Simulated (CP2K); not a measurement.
# CH4B2F2O (SMILES OBC(F)BF): GFN2-xTB

Aim: the energy difference between two shapes of CH4B2F2O at GFN2-xTB, from 2 runs. 

Program for the calculation: CP2K 2026.2.

2 further runs of the same task are left out: 1 that didn't finish, 1 set aside as unsound or not needed.

### Step 1. Starting point

CH4B2F2O: 10 atoms, total charge 0, spin state singlet. As SMILES, `OBC(F)BF`. Geometry: relaxed at GFN2-xTB. This is one conformer, not always the lowest.

Bond lengths: O1–B2 1.318 Å, B2–C3 1.623 Å, C3–F4 1.396 Å, C3–B5 1.569 Å, B5–F6 1.325 Å, O1–H7 0.961 Å, B2–H8 1.169 Å, C3–H9 1.100 Å, B5–H10 1.169 Å. Some angles: O1–B2–C3 121.8°, B2–C3–F4 111.6°, B2–C3–B5 110.6°, F4–C3–B5 113.3°, C3–B5–F6 116.1°, O1–B2–H8 117.9°, C3–B2–H8 120.3°, B2–O1–H7 118.9°, B2–C3–H9 105.6°, F4–C3–H9 104.9°.

### Step 2. A single-point energy at GFN2-xTB

Input file mol.inp:

```
&GLOBAL
    PROJECT_NAME mol
    RUN_TYPE ENERGY
    PRINT_LEVEL MEDIUM
&END

&FORCE_EVAL
    METHOD Quickstep
    &DFT
        CHARGE 0
        MULTIPLICITY 1
        &QS
            METHOD XTB
            EPS_DEFAULT 1.0E-10
            &XTB
                GFN_TYPE TBLITE
                &TBLITE
                    METHOD GFN2
                &END
                CHECK_ATOMIC_CHARGES F
            &END
        &END
        &POISSON
            PERIODIC NONE
            POISSON_SOLVER ANALYTIC
        &END
        &SCF
            SCF_GUESS ATOMIC
            EPS_SCF 1.0E-07
            MAX_SCF 150
            ADDED_MOS 2
            &DIAGONALIZATION
                ALGORITHM STANDARD
            &END
            &MIXING
                METHOD DIRECT_P_MIXING
                ALPHA 0.4
            &END
            &SMEAR ON
                METHOD FERMI_DIRAC
                ELECTRONIC_TEMPERATURE [K] 300
            &END
        &END
        &PRINT
            &MOMENTS
                PERIODIC F
                REFERENCE COM
                MAX_MOMENT 1
            &END
            &MO ON
                ENERGIES T
                OCCUPATION_NUMBERS T
                NDIGITS 6
                &EACH
                    QS_SCF 0
                &END
                ADD_LAST NUMERIC
            &END
            &HIRSHFELD OFF
            &END
        &END
    &END
    &SUBSYS
        &CELL
            ABC [angstrom] 10.4 11.9 11.8
            PERIODIC NONE
        &END
        &COORD
            O      5.116830     5.233330     7.695110
            B      4.752860     4.893880     6.474720
            C      5.336620     5.655100     5.165710
            F      4.788890     5.143710     3.988160
            B      5.163620     7.207780     5.307730
            F      5.790440     7.773520     6.328240
            H      5.712440     5.978260     7.811840
            H      3.996450     4.010780     6.354290
            H      6.403550     5.389420     5.121170
            H      4.487690     7.889220     4.639620
        &END
    &END
&END
```

Started as:

```
$ OMP_NUM_THREADS=1 cp2k.psmp -i mol.inp -o mol.out
```

Log:

```text
CP2K| version string:                                       CP2K version 2026.2
[...]
 GLOBAL| Method name                                                        CP2K
[...]
 GLOBAL| Run type                                                         ENERGY
[...]
                             - Atoms:                                         10
[...]
                             - Spherical basis functions:                     28
[...]
 Number of electrons:                                                         34
[...]
  *** SCF run converged in    18 steps ***
[...]
  Fermi energy:                                                -0.29288753632621
[...]
 TB_DIPOLE| Moment [Debye]          0.82627382       0.46909949       1.39012922
 TB_DIPOLE| Derivative [a.u.]       0.00000000       0.00000000       0.00000000
[...]
 ENERGY| Total FORCE_EVAL ( QS ) energy [hartree]            -20.261770284196242
[...]
```

Wall time 0.42 s (1 thread of Arm Neoverse N1, shared host); peak memory 0.14 GiB.

### Step 3. The distorted shape

Input file job.inp:

```
&GLOBAL
    PROJECT_NAME job
    RUN_TYPE ENERGY
    PRINT_LEVEL MEDIUM
&END GLOBAL
&FORCE_EVAL
    METHOD Quickstep
    &DFT
        CHARGE 0
        MULTIPLICITY 1
        &QS
            METHOD XTB
            EPS_DEFAULT 1.0E-10
            &XTB
                GFN_TYPE TBLITE
                &TBLITE
                    METHOD GFN2
                &END TBLITE
                CHECK_ATOMIC_CHARGES F
            &END XTB
        &END QS
        &POISSON
            PERIODIC NONE
            POISSON_SOLVER ANALYTIC
        &END POISSON
        &SCF
            SCF_GUESS ATOMIC
            EPS_SCF 1.0E-07
            MAX_SCF 150
            ADDED_MOS 2
            &DIAGONALIZATION
                ALGORITHM STANDARD
            &END DIAGONALIZATION
            &MIXING
                METHOD DIRECT_P_MIXING
                ALPHA 0.4
            &END MIXING
            &SMEAR ON
                METHOD FERMI_DIRAC
                ELECTRONIC_TEMPERATURE [K] 300
            &END SMEAR
        &END SCF
        &PRINT
            &MOMENTS
                PERIODIC F
                REFERENCE COM
                MAX_MOMENT 1
            &END MOMENTS
            &MO ON
                ENERGIES T
                OCCUPATION_NUMBERS T
                NDIGITS 6
                &EACH
                    QS_SCF 0
                &END EACH
                ADD_LAST NUMERIC
            &END MO
            &HIRSHFELD OFF
            &END HIRSHFELD
        &END PRINT
    &END DFT
    &SUBSYS
        &CELL
            ABC [angstrom] 10.4 11.9 11.8
            PERIODIC NONE
        &END CELL
        &COORD
            O      5.105746     5.243071     7.715806
            B      4.732388     4.873683     6.491430
            C      5.354249     5.634017     5.202085
            F      4.783300     5.130673     3.975561
            B      5.168160     7.189065     5.350548
            F      5.764724     7.773748     6.342034
            H      5.691598     5.995022     7.824440
            H      4.001866     3.993562     6.397670
            H      6.398134     5.387104     5.148308
            H      4.483866     7.906438     4.622214
        &END COORD
    &END SUBSYS
&END FORCE_EVAL
```

Started as:

```
$ OMP_NUM_THREADS=1 cp2k.psmp -i job.inp > job.out 2>&1
```

Log:

```text
CP2K| version string:                                       CP2K version 2026.2
[...]
 GLOBAL| Method name                                                        CP2K
[...]
 GLOBAL| Run type                                                         ENERGY
[...]
                             - Atoms:                                         10
[...]
                             - Spherical basis functions:                     28
[...]
 Number of electrons:                                                         34
[...]
  *** SCF run converged in    19 steps ***
[...]
  Fermi energy:                                                -0.29126304194974
[...]
 TB_DIPOLE| Moment [Debye]          0.92115513       0.51978988       1.59082832
 TB_DIPOLE| Derivative [a.u.]       0.00000000       0.00000000       0.00000000
[...]
 ENERGY| Total FORCE_EVAL ( QS ) energy [hartree]            -20.257963615159056
[...]
```

It took 0.42 s on 1 thread of Arm Neoverse N1, shared host; peak memory 0.14 GiB.

### Step 4. Summary of results

Level: GFN2-xTB.

```
                                                  quantity         value
                                 first shape: total energy  -20.26177 Eh
    first shape: dipole moment (from atomic charges alone)        1.68 D
                                  first shape: HOMO energy     -11.16 eV
                                  first shape: LUMO energy      -7.09 eV
                                first shape: HOMO–LUMO gap       4.07 eV
                             distorted shape: total energy  -20.25796 Eh
distorted shape: dipole moment (from atomic charges alone)        1.91 D
                              distorted shape: HOMO energy     -11.24 eV
                              distorted shape: LUMO energy      -7.05 eV
                            distorted shape: HOMO–LUMO gap       4.19 eV
                    energy change with the atoms displaced      0.104 eV
```

With the atoms displaced the energy rises by 0.10 eV (2.4 kcal/mol). The dipole (first shape) comes from point charges on the atoms alone, without atomic dipoles, so it is partial. The dipole (distorted shape) comes from point charges on the atoms alone, without atomic dipoles, so it is partial.
